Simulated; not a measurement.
# CaSi3Se4: one candidate of a structure search, part 2 of 3

Aim: relax a trial structure of CaSi3Se4 and see where it ends.

DFT PBE, scalar-relativistic, plane waves, PAW. Earlier steps stand in the parts before.

## 4. Relaxation on the finer mesh

The end of the coarse run is made exact in the group found at a tolerance of 0.06 Å and reduced to its primitive cell.

Input file input.yaml:

```yaml
crystal:
  lattice:
    - [5.6004963681, 0.0, 0.0]
    - [0.0, 5.6004963681, 0.0]
    - [0.0, 0.0, 5.6004963681]
  atoms:
    - { symbol: Ca, position: [0.5, 0.5, 0.5] }
    - { symbol: Si, position: [0.5, 0.0, 0.0] }
    - { symbol: Si, position: [0.0, 0.5, 0.0] }
    - { symbol: Si, position: [0.0, 0.0, 0.5] }
    - { symbol: Se, position: [0.0, 0.5, 0.5] }
    - { symbol: Se, position: [0.5, 0.0, 0.5] }
    - { symbol: Se, position: [0.5, 0.5, 0.0] }
    - { symbol: Se, position: [0.0, 0.0, 0.0] }
basis:
  ecutwfc: 420
kpoints:
  mp_grid: { grid: [8, 8, 8] }
hamiltonian:
  xc: pbe
scf:
  occupations: { method: gaussian, width: 0.1 }
output:
  forces: true
  stress: true
  eigenvalues: true
  write_density: true
  write_potential: true
  elf: true
  volumetric_format: npy
relax:
  adjacent_minimum: "off"
  f_tol: 0.01
  max_steps: 80
  cell: { stress_tol: 0.05 }
```

Started as:

```bash
dft run input.yaml --threads 1 --pin off --max-ram 2048MiB --backend cpu --events-out ev --progress --plain --runs-dir out
```

The program printed:

```text
Warning: RAYON_NUM_THREADS=1 ignored (pool sized by the plan → 1); use --threads N
Engine: dft, aarch64-unknown-linux-gnu
Pseudopotentials: kind: paw
Pseudopotential: Ca, paw, valence charge 10, recommended cutoff 420 eV (normal), Ca.paw
Pseudopotential: Si, paw, valence charge 4, recommended cutoff 420 eV (normal), Si.paw
Pseudopotential: Se, paw, valence charge 16, recommended cutoff 420 eV (normal), Se.paw
Functional definition: PBE
  parameter kappa = 0.804
  parameter beta = 0.06672455060314922
  exchange = pbe_x(kappa = kappa, mu = beta*pi^2/3)
  correlation = pbe_c(beta = beta)
Crystal: 8 atoms, lattice volume = 175.663 Å³
Basis set: ecut = 420 eV, 3407 PW (Γ), exchange–correlation on 80×80×80 points (8 copies of the dense FFT grid, shifted against one another)
Bands: 52, of which v1, the nominal top of the filled ones, is band 43 counted from 1 (42 counted from 0)
Symmetry: 48 space group operations
Space group: Pm-3m (ITA 221), of the structure as read, at distance tolerance 5.6e-5 Å
k-points: 35 of 512
Non-local potential: Ca, projectors of the file, l = 0: 3, l = 1: 2, l = 2: 2
Non-local potential: Si, projectors of the file, l = 0: 2, l = 1: 2, l = 2: 2
Non-local potential: Se, projectors of the file, l = 0: 2, l = 1: 2, l = 2: 3, l = 3: 1
PAW form: soft (Blöchl's): semilocal exchange-correlation on the pseudo side does not see the compensation charge
PAW one-centre angular grid: Ca, 110 points (default); XC on 64 Gauss nodes
PAW one-centre angular grid: Si, 110 points (default); XC on 64 Gauss nodes
PAW one-centre angular grid: Se, 590 points (default); XC on 64 Gauss nodes
Initial density: superposition of atomic densities (neutral atoms: chi_scale 0, normalization atom), corrected by the library's trained network
Initial wavefunctions: pseudopotential atomic-orbital guess
Functional: x = pbe(κ = 0.804, μ = 0.2195149727645171), c = pbe(β = 0.06672455060314922)
SCF iter   1: F=—  HF=-25603.719529 eV  |F-HF|=—  |Δ(HF+E_count)|=         —  Δρ=2.75e-3  dr2=2.56e-2  ethr=1.77e-3  ⟨swp⟩=8.2  Hψ=7561  notcnv=0
preconditioner: auto → Kerker (q_TF=auto, 2.422 Å⁻¹)  [metal: Δε(μ)=0.129 eV  Ē_g=8.516 eV  σ=0.100 eV  W_gap=0.49  n_scr=32 (ndim 8)  ℏωp=17.3 eV  f_vac=0.000  D(μ)=0.14/eV (n_scr^D=0)]
SCF iter   2: F=—  HF=-25603.715076 eV  |F-HF|=—  |Δ(HF+E_count)|=   4.45e-3  Δρ=1.47e-3  dr2=8.03e-3  ethr=2.97e-5  ⟨swp⟩=2.5  Hψ=2948  notcnv=0  defer=2
SCF iter   3: F=—  HF=-25603.713656 eV  |F-HF|=—  |Δ(HF+E_count)|=   1.42e-3  Δρ=4.70e-4  dr2=1.09e-3  ethr=9.33e-6  ⟨swp⟩=2.0  Hψ=3197  notcnv=0  defer=2
SCF iter   4: F=—  HF=-25603.713312 eV  |F-HF|=—  |Δ(HF+E_count)|=   3.44e-4  Δρ=2.57e-4  dr2=3.11e-4  ethr=1.27e-6  ⟨swp⟩=2.0  Hψ=3215  notcnv=0  defer=2
SCF iter   5: F=—  HF=-25603.713245 eV  |F-HF|=—  |Δ(HF+E_count)|=   6.69e-5  Δρ=8.80e-5  dr2=3.02e-5  ethr=3.62e-7  ⟨swp⟩=2.0  Hψ=3214  notcnv=0  defer=2
SCF iter   6: F=—  HF=-25603.713322 eV  |F-HF|=—  |Δ(HF+E_count)|=   7.69e-5  Δρ=2.82e-5  dr2=2.83e-6  ethr=3.51e-8  ⟨swp⟩=2.0  Hψ=3217  notcnv=0  defer=4
SCF iter   7: F=—  HF=-25603.713321 eV  |F-HF|=—  |Δ(HF+E_count)|=   6.44e-7  Δρ=1.37e-5  dr2=6.38e-7  ethr=3.29e-9  ⟨swp⟩=2.0  Hψ=3215  notcnv=0  defer=4
SCF iter   8: F=-25603.713321 eV  HF=-25603.713321 eV  |F-HF|=1.14e-9  |Δ(HF+E_count)|=   3.52e-7  Δρ=6.33e-6  dr2=9.87e-8  ethr=1.16e-10  ⟨swp⟩=11.5  Hψ=13038  notcnv=0
SCF 1 converged in 8 iterations: F = -25603.713321 eV  dr2 = 9.87e-8
relax step   1: F+E_penalty+E_count = -25603.71332110 eV  Δ(F+E_penalty+E_count) = +0.000e0 eV  max|allowed force component| = 6.122e-29 eV/Å  Δτ_max = 0.0000 Å  P = +0.668 GPa  Ω = 175.663 Å³  (8 SCF iters, dr2 threshold 1.00e-7 eV, accepted)
Crystal: 8 atoms, lattice volume = 179.171 Å³
Basis set: ecut = 420 eV, 3431 PW (Γ), exchange–correlation on 80×80×80 points (8 copies of the dense FFT grid, shifted against one another)
Initial density: handed on by an earlier stage of this run
Initial wavefunctions: those handed on with the density
iter 1 solved again at ethr=6.23e-6 eV; its pass at ethr=3.10e-3 eV (dr2=5.35e-3 eV) is discarded
SCF iter   1: F=—  HF=-25603.716558 eV  |F-HF|=—  |Δ(HF+E_count)|=         —  Δρ=1.03e-3  dr2=5.08e-3  ethr=6.23e-6  ⟨swp⟩=1.7  Hψ=7949  notcnv=0
preconditioner: auto → Resta (q_TF=auto, 2.414 Å⁻¹)  ε∞=5.1  [insulator: Δε(μ)=0.139 eV  Ē_g=8.430 eV  σ=0.100 eV  W_gap=0.51  n_scr=32 (ndim 8)  ℏωp=17.1 eV  f_vac=0.000  D(μ)=0.14/eV (n_scr^D=0)  ε∞_Penn≈5.1]
SCF iter   2: F=—  HF=-25603.715233 eV  |F-HF|=—  |Δ(HF+E_count)|=   1.32e-3  Δρ=5.02e-4  dr2=1.38e-3  ethr=5.91e-6  ⟨swp⟩=2.0  Hψ=2121  notcnv=0
SCF iter   3: F=—  HF=-25603.714801 eV  |F-HF|=—  |Δ(HF+E_count)|=   4.32e-4  Δρ=1.62e-4  dr2=1.02e-4  ethr=1.60e-6  ⟨swp⟩=2.0  Hψ=3316  notcnv=0
SCF iter   4: F=—  HF=-25603.714853 eV  |F-HF|=—  |Δ(HF+E_count)|=   5.21e-5  Δρ=6.20e-5  dr2=1.12e-5  ethr=1.19e-7  ⟨swp⟩=2.0  Hψ=3326  notcnv=0
SCF iter   5: F=—  HF=-25603.714852 eV  |F-HF|=—  |Δ(HF+E_count)|=   6.16e-7  Δρ=2.21e-5  dr2=9.29e-7  ethr=1.30e-8  ⟨swp⟩=2.0  Hψ=3322  notcnv=0
SCF iter   6: F=-25603.714853 eV  HF=-25603.714853 eV  |F-HF|=4.41e-8  |Δ(HF+E_count)|=   9.59e-7  Δρ=4.02e-6  dr2=4.33e-8  ethr=9.30e-10  ⟨swp⟩=11.0  Hψ=13859  notcnv=0
SCF 2 converged in 6 iterations: F = -25603.714853 eV  dr2 = 4.33e-8
  Residual-converged pass: ⟨swp⟩=1.0  Hψ=1960  notcnv=0  max |occ|·‖R‖ = 7.0e-9 eV (tolerance 1.0e-8 eV)  dr2=4.33e-8  dr2_onsite=5.81e-8  max |Δocc| = 4.9e-12
relax step   2: F+E_penalty+E_count = -25603.71485339 eV  Δ(F+E_penalty+E_count) = -1.532e-3 eV  max|allowed force component| = 3.323e-29 eV/Å  Δτ_max = 0.0000 Å  P = -0.487 GPa  Ω = 179.171 Å³  energy of the carried Pulay correction = -2.418e-4 eV  (6 SCF iters, dr2 threshold 8.00e-7 eV, accepted)
Crystal: 8 atoms, lattice volume = 177.676 Å³
iter 1 solved again at ethr=1.05e-6 eV; its pass at ethr=3.10e-3 eV (dr2=9.01e-4 eV) is discarded
SCF iter   1: F=—  HF=-25603.717524 eV  |F-HF|=—  |Δ(HF+E_count)|=         —  Δρ=4.35e-4  dr2=9.07e-4  ethr=1.05e-6  ⟨swp⟩=2.0  Hψ=7784  notcnv=0
preconditioner: auto → Kerker (q_TF=auto, 2.418 Å⁻¹)  [metal: Δε(μ)=0.124 eV  Ē_g=8.446 eV  σ=0.100 eV  W_gap=0.48  n_scr=32 (ndim 8)  ℏωp=17.2 eV  f_vac=0.000  D(μ)=0.14/eV (n_scr^D=0)]
SCF iter   2: F=—  HF=-25603.717344 eV  |F-HF|=—  |Δ(HF+E_count)|=   1.81e-4  Δρ=2.59e-4  dr2=4.07e-4  ethr=1.05e-6  ⟨swp⟩=1.6  Hψ=1891  notcnv=0
SCF iter   3: F=—  HF=-25603.717305 eV  |F-HF|=—  |Δ(HF+E_count)|=   3.84e-5  Δρ=8.97e-5  dr2=5.96e-5  ethr=4.74e-7  ⟨swp⟩=2.0  Hψ=2575  notcnv=0
SCF iter   4: F=—  HF=-25603.717290 eV  |F-HF|=—  |Δ(HF+E_count)|=   1.49e-5  Δρ=4.37e-5  dr2=1.04e-5  ethr=6.93e-8  ⟨swp⟩=2.0  Hψ=3323  notcnv=0
SCF iter   5: F=—  HF=-25603.717286 eV  |F-HF|=—  |Δ(HF+E_count)|=   4.69e-6  Δρ=2.04e-5  dr2=1.30e-6  ethr=1.21e-8  ⟨swp⟩=2.0  Hψ=3326  notcnv=0
SCF iter   6: F=-25603.717286 eV  HF=-25603.717286 eV  |F-HF|=2.43e-9  |Δ(HF+E_count)|=   3.32e-8  Δρ=5.17e-6  dr2=7.08e-8  ethr=6.90e-10  ⟨swp⟩=10.7  Hψ=13727  notcnv=0
SCF 3 converged in 6 iterations: F = -25603.717286 eV  dr2 = 7.08e-8
  Residual-converged pass: ⟨swp⟩=1.0  Hψ=1960  notcnv=0  max |occ|·‖R‖ = 7.1e-9 eV (tolerance 1.0e-8 eV)  dr2=7.08e-8  dr2_onsite=1.34e-8  max |Δocc| = 4.0e-13
relax step   3: F+E_penalty+E_count = -25603.71728558 eV  Δ(F+E_penalty+E_count) = -2.432e-3 eV  max|allowed force component| = 2.794e-30 eV/Å  Δτ_max = 0.0000 Å  P = -0.009 GPa  Ω = 177.676 Å³  energy of the carried Pulay correction = -1.393e-4 eV  (6 SCF iters, dr2 threshold 5.93e-7 eV, accepted)
Initial wavefunctions: pseudopotential atomic-orbital guess (no wavefunctions were taken with the density)
iter 1 solved again at ethr=3.90e-8 eV; its pass at ethr=3.10e-3 eV (dr2=3.36e-5 eV) is discarded
SCF iter   1: F=—  HF=-25603.716697 eV  |F-HF|=—  |Δ(HF+E_count)|=         —  Δρ=1.71e-4  dr2=1.13e-6  ethr=3.90e-8  ⟨swp⟩=3.2  Hψ=12968  notcnv=0
preconditioner: auto → Kerker (q_TF=auto, 2.418 Å⁻¹)  [metal: Δε(μ)=0.128 eV  Ē_g=8.452 eV  σ=0.100 eV  W_gap=0.49  n_scr=32 (ndim 8)  ℏωp=17.2 eV  f_vac=0.000  D(μ)=0.14/eV (n_scr^D=0)]
SCF iter   2: F=—  HF=-25603.717265 eV  |F-HF|=—  |Δ(HF+E_count)|=   5.68e-4  Δρ=8.65e-5  dr2=3.16e-7  ethr=1.31e-9  ⟨swp⟩=2.0  Hψ=2625  notcnv=0
SCF iter   3: F=—  HF=-25603.717432 eV  |F-HF|=—  |Δ(HF+E_count)|=   1.67e-4  Δρ=5.00e-6  dr2=1.42e-8  ethr=3.67e-10  ⟨swp⟩=2.0  Hψ=2195  notcnv=0
SCF iter   4: F=—  HF=-25603.717432 eV  |F-HF|=—  |Δ(HF+E_count)|=   4.44e-7  Δρ=1.49e-6  dr2=5.24e-9  ethr=1.66e-11  ⟨swp⟩=2.0  Hψ=3322  notcnv=0
SCF iter   5: F=—  HF=-25603.717432 eV  |F-HF|=—  |Δ(HF+E_count)|=   1.62e-8  Δρ=5.67e-7  dr2=1.16e-9  ethr=6.09e-12  ⟨swp⟩=2.5  Hψ=2973  notcnv=0
SCF iter   6: F=—  HF=-25603.717432 eV  |F-HF|=—  |Δ(HF+E_count)|=  3.60e-10  Δρ=2.81e-7  dr2=1.84e-10  ethr=1.35e-12  ⟨swp⟩=2.0  Hψ=2332  notcnv=0
SCF iter   7: F=-25603.717432 eV  HF=-25603.717432 eV  |F-HF|=1.82e-11  |Δ(HF+E_count)|=  7.28e-11  Δρ=5.00e-8  dr2=1.61e-11  ethr=1.00e-12  ⟨swp⟩=6.6  Hψ=8420  notcnv=0
SCF 4 converged in 7 iterations: F = -25603.717432 eV  dr2 = 1.61e-11
relax step   4: F+E_penalty+E_count = -25603.71743228 eV  Δ(F+E_penalty+E_count) = -1.467e-4 eV  max|allowed force component| = 2.582e-29 eV/Å  Δτ_max = 0.0000 Å  P = -0.008 GPa  Ω = 177.676 Å³  stress off target by 8.29e-3 GPa  SCF on the basis re-selected at this cell (its energy is not comparable with the rows above)  (7 SCF iters)
basis re-selected at this cell: Δ(F+E_penalty+E_count) = -1.467e-4 eV, ΔP = +0.000 GPa vs the last step (what re-selecting the basis moved, of the pressure what is left beyond the Pulay correction that the steps carried, after the strain that the cell walked since its last selection, with what the two solves' SCF thresholds leave and, on support functions, any second-order correction that the steps lacked; it is no measure of the basis error at this ecutwfc). This SCF's stress stands 8.29e-3 GPa from its target on what of the cell is left free (relax.cell.stress_tol is 5.00e-2 GPa) and its largest allowed force component is 2.58e-29 eV/Å (relax.f_tol is 1.00e-2 eV/Å): within both
SCF converged after 7 iterations
Free energy (F): -25603.717432 eV
Harris-Foulkes:  -25603.717432 eV  (|F-HF|=1.82e-11)
Internal energy: -25603.716724 eV  (E = F + TS)
E sigma→0 (E₀):  -25603.717078 eV
Entropy (-TS):   -0.000708 eV (-0.089 meV/atom)
Fermi energy:    8.644138 eV
--- Per-component energies (eV) ---
  E_band       = -1614.224789
  E_kinetic    = 863.228326
  E_local      = -11030.662551  (includes V_loc(G=0)·N_el)
  E_nonlocal   = -2239.766072
  E_hartree    = 5344.667917
  E_xc         = -719.051209
  E_vxc        = -702.931350  (∫ρ·V_xc dr)
  E_paw        = -10038.425347  (= ΣΔE_a)
  E_vpaw       = 806.573492  (= ΣTr[D̂ρ^β])
  E_aug_tail   = -0.002377  (compensation charges beyond the density's cutoff)
  E_ewald      = -7783.705413
  E_smearing   = -0.000708  (= −TS)
  E_closure    = 0.000000  (closes the sum)
  Σ components = -25603.717432   (vs F -25603.717432, Δ=0.00e0)
--- Forces (eV/Å), atoms counted from 1 ---
  atom   1  Ca    -0.00000000     0.00000000    -0.00000000
  atom   2  Si     0.00000000     0.00000000     0.00000000
  atom   3  Si    -0.00000000    -0.00000000    -0.00000000
  atom   4  Si    -0.00000000    -0.00000000     0.00000000
  atom   5  Se     0.00000000    -0.00000000     0.00000000
  atom   6  Se     0.00000000    -0.00000000    -0.00000000
  atom   7  Se     0.00000000    -0.00000000     0.00000000
  atom   8  Se     0.00000000    -0.00000000    -0.00000000
  max |Σ_I F_I| component: 2.91e-29 eV/Å
--- Stress (GPa, compression-positive) ---
       -0.008291      -0.000000      -0.000000
       -0.000000      -0.008291      -0.000000
       -0.000000      -0.000000      -0.008291
  P = ⅓ Tr σ = -0.0083 GPa (-0.083 kbar)
--- Band table (eV; the first three rows and the last of 35) ---
  k-point 0: bands = ["-39.6082", "-39.6082", "-39.6078", "-39.6078", "-39.6078", "-39.2826", "-39.2826", "-39.2823", "-39.2818", "-39.2818", "-39.2818", "-39.1938", "-39.1938", "-39.1938", "-39.1933", "-39.1933", "-39.1933", "-39.1701", "-39.1695", "-39.1695", "-31.9598", "-13.0626", "-13.0626", "-13.0626", "-5.8777", "-4.4657", "-4.4657", "-4.3735", "2.2493", "2.2493", "2.5975", "2.5975", "2.5975", "3.5241", "4.4691", "4.4691", "4.4691", "5.2552", "5.2552", "5.2552", "6.9103", "6.9103", "6.9103", "10.1945", "10.1945", "10.1945", "12.7086", "12.7086", "12.7432", "12.8229", "12.8229", "12.8229"]
  k-point 1: bands = ["-39.6082", "-39.6082", "-39.6078", "-39.6078", "-39.6078", "-39.2826", "-39.2826", "-39.2824", "-39.2818", "-39.2818", "-39.2818", "-39.1938", "-39.1938", "-39.1938", "-39.1933", "-39.1933", "-39.1933", "-39.1701", "-39.1695", "-39.1695", "-31.9598", "-13.0653", "-13.0625", "-13.0625", "-5.8302", "-4.5023", "-4.4542", "-4.3798", "1.8809", "1.9952", "2.6458", "2.6458", "3.0140", "3.3843", "4.4154", "4.4154", "4.8972", "5.2090", "5.2090", "5.5539", "6.8296", "6.8296", "6.8834", "10.2428", "10.4372", "10.4372", "12.0054", "12.6927", "12.7486", "12.7706", "12.7706", "12.7879"]
  k-point 2: bands = ["-39.6082", "-39.6082", "-39.6078", "-39.6078", "-39.6078", "-39.2826", "-39.2826", "-39.2824", "-39.2818", "-39.2818", "-39.2818", "-39.1938", "-39.1937", "-39.1937", "-39.1934", "-39.1934", "-39.1933", "-39.1700", "-39.1696", "-39.1695", "-31.9599", "-13.0717", "-13.0624", "-13.0624", "-5.6935", "-4.6604", "-4.4260", "-4.3472", "1.5576", "1.6062", "2.6098", "2.7845", "2.7845", "4.1115", "4.2252", "4.2252", "5.1601", "5.1601", "5.7915", "5.8526", "6.6384", "6.6384", "7.2286", "10.3770", "10.6681", "11.0735", "11.0735", "11.8211", "12.4579", "12.7217", "12.7761", "12.8001"]
  k-point 34: bands = ["-39.6082", "-39.6082", "-39.6078", "-39.6078", "-39.6078", "-39.2825", "-39.2825", "-39.2825", "-39.2819", "-39.2818", "-39.2818", "-39.1936", "-39.1936", "-39.1936", "-39.1935", "-39.1935", "-39.1935", "-39.1696", "-39.1696", "-39.1696", "-31.9603", "-13.0794", "-13.0794", "-13.0794", "-4.8287", "-4.5101", "-4.5101", "-4.5101", "-0.2277", "-0.2277", "-0.2277", "3.6969", "5.8511", "5.8511", "6.3141", "6.3141", "6.3141", "6.4091", "6.4091", "6.4091", "8.5215", "8.6492", "8.6492", "8.6492", "9.0245", "9.0245", "9.0245", "9.0398", "9.0398", "9.0398", "9.0554", "9.0554"]
--- Relaxed structure (3 steps of the walk, 3 accepted, 1 SCFs on fresh bases) ---
  F+E_penalty+E_count = -25603.71743228 eV   max|allowed force component| = 2.582e-29 eV/Å   (the final SCF, on the basis selected at the relaxed cell)
  cell:  # Å, volume = 177.6756 Å³
    - [5.621807322611876, -1.4444474582904267e-34, 3.851859888774472e-34]
    - [-4.012354050806741e-34, 5.621807322611876, 0.0]
    - [2.5679065925163148e-34, 0.0, 5.621807322611876]
  atoms:
    - { symbol: Ca, position: [0.5, 0.5, 0.5] }
    - { symbol: Si, position: [0.5, 2.5899090040793376e-47, 2.7369110631344083e-47] }
    - { symbol: Si, position: [-6.317186302891308e-46, 0.5, 4.300479059814783e-47] }
    - { symbol: Si, position: [-6.642916138110244e-46, 1.601276862044671e-46, 0.5] }
    - { symbol: Se, position: [-2.5509935499003952e-46, 0.5, 0.5] }
    - { symbol: Se, position: [0.5, -1.4090815551606055e-46, 0.5] }
    - { symbol: Se, position: [0.5, 0.5, -9.252576873397163e-47] }
    - { symbol: Se, position: [-1.130830516410387e-45, 2.7611030327219914e-46, -2.9973035871436367e-47] }
```

It took 81 s on 1 thread of Arm Neoverse V2, shared host; peak memory 0.56 GiB.

Relaxation path:

| step | energy from step 1 (eV/cell) | largest force component (eV/Å) | pressure (GPa) | volume (Å³) |
| --- | --- | --- | --- | --- |
| 1 | 0.0000 | 0.0000 | 0.67 | 175.66 |
| 2 | -0.0015 | 0.0000 | -0.49 | 179.17 |
| 3 | -0.0040 | 0.0000 | -0.01 | 177.68 |
| 4 | -0.0041 | 0.0000 | -0.01 | 177.68 |

Step 1 is the start. Step 4 repeats the geometry before it on a plane-wave basis chosen anew for that cell, so its energy need not be comparable with the rows above.

|  | before | after | change |
| --- | --- | --- | --- |
| a (Å) | 5.600 | 5.622 | +0.4 % |
| b (Å) | 5.600 | 5.622 | +0.4 % |
| c (Å) | 5.600 | 5.622 | +0.4 % |
| volume (Å³/atom) | 21.96 | 22.21 | +1.1 % |
| shortest distance (Å) | 2.800 | 2.811 | +0.4 % |
| space group (0.01 Å) | Pm-3m | Pm-3m | same |

The run keeps the 48 symmetry operations of the start, so it could not have lowered the symmetry.

Density in a lattice plane of the grid's cell (edges 5.62 and 5.62 Å, at 0.500 of the third edge), which holds Ca and Si and Se.

Ten even steps from '0' (0.06 e/Å³) to '9' (38.06 e/Å³):
```
000000000013531000000000
000000000000100000000000
000000000000000000000000
000000000000000000000000
000000000000000000000000
000000000000000000000000
000000000000000000000000
100000000000000000000000
531000000001110000000013
961000000011111000000016
531000000001110000000013
100000000000000000000000
000000000000000000000000
000000000000000000000000
000000000000000000000000
000000000000000000000000
000000000000000000000000
000000000000100000000000
000000000013531000000000
000000000016961000000000
```
Columns run along the first of these edges and rows up along the second, over one cell in 24 and 20 even steps from the bottom left corner. Atoms in the plane (fractional): Ca at (0.50, 0.50), Si at (1.00, 0.00), Se at (1.00, 0.50), Se at (0.50, 1.00).

ELF in the same plane.

Ten even steps from ' ' (0.05) to '@' (0.87):
```
%%####%%%%**++##%%%%##==--==##%%%%##++**%%%%####
%%%%%%%%##====**%%@@@@%%%%%%@@@@%%**====##%%%%%%
@@@@%%**==::::==##%%@@@@@@@@@@%%##==::::==**%%@@
####++==::....::++##%%@@@@@@%%##++::....::==++##
**++==--::..    ..----======----..    ..::--==++
######**==::          ......          ::==**####
%%%%%%%%##**::    ..==**##**==..    ::**##%%%%%%
####%%@@@@%%--  ..**%%@@@@@@%%**..  --%%@@@@%%##
::==##@@@@@@==  ==%%@@@@@@@@@@%%==  ==@@@@@@##==
  ::**@@@@@@==..==@@@@@@%%@@@@@@==..==@@@@@@**::
::==##@@@@@@==  ==%%@@@@@@@@@@%%==  ==@@@@@@##==
####%%@@@@%%--  ..**%%@@@@@@%%**..  --%%@@@@%%##
%%%%%%%%##**::    ..==**##**==..    ::**##%%%%%%
######**==::          ......          ::==**####
**++==--::..    ..----======----..    ..::--==++
####++==::....::++##%%@@@@@@%%##++::....::==++##
@@@@%%**==::::==##%%@@@@@@@@@@%%##==::::==**%%@@
%%%%%%%%##====**%%@@@@%%%%%%@@@@%%**====##%%%%%%
%%####%%%%**++##%%%%##==--==##%%%%##++**%%%%####
@@%%##@@@@##**##%%%%++::  ::++%%%%##**##@@@@##%%
```
Columns run along the first of these edges and rows up along the second, over one cell in 24 and 20 even steps from the bottom left corner. Atoms in the plane (fractional): Ca at (0.50, 0.50), Si at (1.00, 0.00), Se at (1.00, 0.50), Se at (0.50, 1.00).

Both are smooth fields of the valence electrons: close to the nuclei they are not physical.

The highest ELF values outside the cores: 0.85 in the shell around Se, 0.8 Å from Se; 0.84 in the shell around Si, 0.9 Å from Si.

(Continued in part 3 of 3.)
